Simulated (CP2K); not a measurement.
# GFN1-xTB run of CH3CdCl (SMILES [CH3][Cd][Cl])

Aim: the energy difference between two shapes of CH3CdCl at GFN1-xTB, from 2 runs. 

The calculation is run with CP2K 2026.2.

4 further runs of the same task are left out: 1 that didn't finish, 3 set aside as unsound or not needed.

## (1) The structure to begin with

CH3CdCl: 6 atoms, total charge 0, spin state singlet. SMILES: `[CH3][Cd][Cl]`. The coordinates come from a PBE0-D4/def2-TZVP relaxation.

Bond lengths: C1–Cd2 2.094 Å, Cd2–Cl3 2.292 Å, C1–H4 1.090 Å, C1–H5 1.090 Å, C1–H6 1.090 Å. Angles: C1–Cd2–Cl3 180.0°, Cd2–C1–H4 109.6°, Cd2–C1–H5 109.6°, Cd2–C1–H6 109.6°, H4–C1–H5 109.3°, H4–C1–H6 109.3°, H5–C1–H6 109.3°.

## (2) Energy and forces at GFN1-xTB

File run.inp:

```
&global
    project_name run
    run_type ENERGY_FORCE
    print_level MEDIUM
&end global

&force_eval
    method QS
    &dft
        &qs
            method XTB
            eps_default 1.0E-10
            &xtb
                gfn_type TBLITE
                &tblite
                    method GFN1
                &end tblite
                check_atomic_charges F
            &end xtb
        &end qs
        &poisson
            periodic NONE
            poisson_solver ANALYTIC
        &end poisson
        &scf
            scf_guess ATOMIC
            eps_scf 1.0E-07
            max_scf 150
            added_mos 4
            &diagonalization
                algorithm STANDARD
            &end diagonalization
            &mixing
                method DIRECT_P_MIXING
                alpha 0.4
            &end mixing
        &end scf
        &print
            &moments
                periodic F
                reference COM
                max_moment 1
            &end moments
            &mo ON
                energies T
                occupation_numbers T
                ndigits 6
                &each
                    qs_scf 0
                &end each
                add_last NUMERIC
            &end mo
            &hirshfeld OFF
            &end hirshfeld
        &end print
    &end dft
    &subsys
        &cell
            abc 10.7 12.5 9.7
            periodic NONE
        &end cell
        &coord
            C     -0.375000     0.772500    -0.220900
            Cd     0.516500    -1.055600     0.276900
            Cl     1.492700    -3.056900     0.821800
            H     -1.188500     0.602900    -0.926000
            H     -0.769800     1.244100     0.678700
            H      0.366100     1.428900    -0.676600
        &end coord
        &topology
            &center_coordinates
            &end center_coordinates
        &end topology
    &end subsys
    &print
        &forces ON
        &end forces
    &end print
&end force_eval
```

Command:

```bash
$ OMP_NUM_THREADS=1 cp2k.psmp -i run.inp -o run.out
```

The program printed:

```text
CP2K| version string:                                       CP2K version 2026.2
[...]
 GLOBAL| Method name                                                        CP2K
[...]
 GLOBAL| Run type                                                   ENERGY_FORCE
[...]
                             - Atoms:                                          6
[...]
                             - Spherical basis functions:                     23
[...]
 Number of electrons:                                                         16
[...]
  *** SCF run converged in    11 steps ***
[...]
  Fermi energy:                                                -0.27275400117863
[...]
 TB_DIPOLE| Moment [Debye]         -1.74987423       3.58732393      -0.97671177
 TB_DIPOLE| Derivative [a.u.]       0.00000000       0.00000000       0.00000000
[...]
 ENERGY| Total FORCE_EVAL ( QS ) energy [hartree]             -8.831044452005518
 FORCES| Atomic forces [hartree/bohr]
 FORCES|   Atom     x               y               z               |f|
 FORCES|      1 -1.63285694E-03  3.40206747E-03 -9.77523174E-04   3.89818374E-03
 FORCES|      2  5.37207249E-05 -1.11782241E-04  3.15397844E-05   1.27968526E-04
 FORCES|      3  2.52793218E-03 -5.18272067E-03  1.41105605E-03   5.93650687E-03
 FORCES|      4  1.09355889E-03  1.67264516E-03  1.15848351E-03   2.30991275E-03
 FORCES|      5  1.83622128E-04  3.18198330E-04 -2.24774150E-03   2.27756649E-03
 FORCES|      6 -2.22597697E-03 -9.84080546E-05  6.24185326E-04   2.31392847E-03
 FORCES| Sum     4.55364912E-17  2.48011247E-17  8.99887803E-18
 FORCES| Total atomic force                                       5.26274418E-17
[...]
```

It took 0.94 s on 1 thread of Intel Xeon 6975P-C (Granite Rapids), shared host; peak memory 0.19 GiB.

## (3) The distorted shape, same level

File run.inp:

```
&FORCE_EVAL
  METHOD QS
  &DFT
    &QS
      METHOD XTB
      EPS_DEFAULT 1.0E-10
      &XTB
        GFN_TYPE TBLITE
        &TBLITE
          METHOD GFN1
        &END
        CHECK_ATOMIC_CHARGES F
      &END
    &END
    &POISSON
      PERIODIC NONE
      POISSON_SOLVER ANALYTIC
    &END
    &SCF
      SCF_GUESS ATOMIC
      EPS_SCF 1.0E-07
      MAX_SCF 150
      ADDED_MOS 4
      &DIAGONALIZATION
        ALGORITHM STANDARD
      &END
      &MIXING
        METHOD DIRECT_P_MIXING
        ALPHA 0.4
      &END
    &END
    &PRINT
      &MOMENTS
        PERIODIC F
        REFERENCE COM
        MAX_MOMENT 1
      &END
      &MO ON
        ENERGIES T
        OCCUPATION_NUMBERS T
        NDIGITS 6
        &EACH
          QS_SCF 0
        &END
        ADD_LAST NUMERIC
      &END
      &HIRSHFELD OFF
      &END
    &END
  &END
  &SUBSYS
    &CELL
      ABC 10.7 12.5 9.8
      PERIODIC NONE
    &END
    &COORD
      C     -0.358183     0.749274    -0.237955
      Cd     0.532017    -1.032444     0.243803
      Cl     1.497654    -3.067827     0.809471
      H     -1.192122     0.651093    -0.941870
      H     -0.780443     1.243825     0.706876
      H      0.393090     1.413855    -0.691382
    &END
    &TOPOLOGY
      &CENTER_COORDINATES
      &END
    &END
  &END
  &PRINT
    &FORCES ON
    &END
  &END
&END
&GLOBAL
  PROJECT run
  RUN_TYPE ENERGY_FORCE
  PRINT_LEVEL MEDIUM
&END
```

Command:

```bash
$ OMP_NUM_THREADS=1 cp2k.psmp -i run.inp -o run.out
```

The program printed:

```text
CP2K| version string:                                       CP2K version 2026.2
[...]
 GLOBAL| Method name                                                        CP2K
[...]
 GLOBAL| Run type                                                   ENERGY_FORCE
[...]
                             - Atoms:                                          6
[...]
                             - Spherical basis functions:                     23
[...]
 Number of electrons:                                                         16
[...]
  *** SCF run converged in    12 steps ***
[...]
  Fermi energy:                                                -0.27098750451349
[...]
 TB_DIPOLE| Moment [Debye]         -1.81346139       3.84800274      -1.08343073
 TB_DIPOLE| Derivative [a.u.]       0.00000000       0.00000000       0.00000000
[...]
 ENERGY| Total FORCE_EVAL ( QS ) energy [hartree]             -8.828241020807070
 FORCES| Atomic forces [hartree/bohr]
 FORCES|   Atom     x               y               z               |f|
 FORCES|      1 -1.67558644E-02  3.02903331E-02  1.40088415E-02   3.73431508E-02
 FORCES|      2  5.32833481E-03 -1.41633531E-02  3.20003688E-03   1.54671251E-02
 FORCES|      3  3.77861929E-04 -4.70605213E-04  1.97257911E-04   6.34948492E-04
 FORCES|      4  4.47952447E-03 -1.54387903E-03  2.97899043E-03   5.59679247E-03
 FORCES|      5  1.31236239E-02 -1.15511629E-02 -2.53635968E-02   3.08053715E-02
 FORCES|      6 -6.55348066E-03 -2.56133286E-03  4.97847011E-03   8.61937930E-03
 FORCES| Sum     2.60208521E-18 -2.51534904E-17 -4.25007252E-17
 FORCES| Total atomic force                                       4.94548336E-17
[...]
```

It took 0.9 s on 1 thread of Intel Xeon 6975P-C (Granite Rapids), shared host; peak memory 0.19 GiB.

## (4) What came out

Level: GFN1-xTB.

| quantity | value |
| --- | --- |
| first shape: total energy | -8.83104 Eh |
| first shape: dipole moment (from atomic charges alone) | 4.11 D |
| first shape: HOMO energy | -11.41 eV |
| first shape: LUMO energy | -6.53 eV |
| first shape: HOMO–LUMO gap | 4.88 eV |
| first shape: largest force on an atom | 0.305 eV/Å |
| distorted shape: total energy | -8.82824 Eh |
| distorted shape: dipole moment (from atomic charges alone) | 4.39 D |
| distorted shape: HOMO energy | -11.49 eV |
| distorted shape: LUMO energy | -6.48 eV |
| distorted shape: HOMO–LUMO gap | 5.01 eV |
| distorted shape: largest force on an atom | 1.920 eV/Å |
| energy change with the atoms displaced | 0.076 eV |

**Reading.** With the atoms displaced the energy rises by 0.08 eV (7.4 kJ/mol). The first shape isn't relaxed at this level, so the change isn't measured from a minimum. The largest force (first shape) is 0.31 eV/Å: the shape isn't a stationary point for this species at this level. The dipole (first shape) comes from point charges on the atoms alone, without atomic dipoles, so it is partial. The dipole (distorted shape) comes from point charges on the atoms alone, without atomic dipoles, so it is partial.
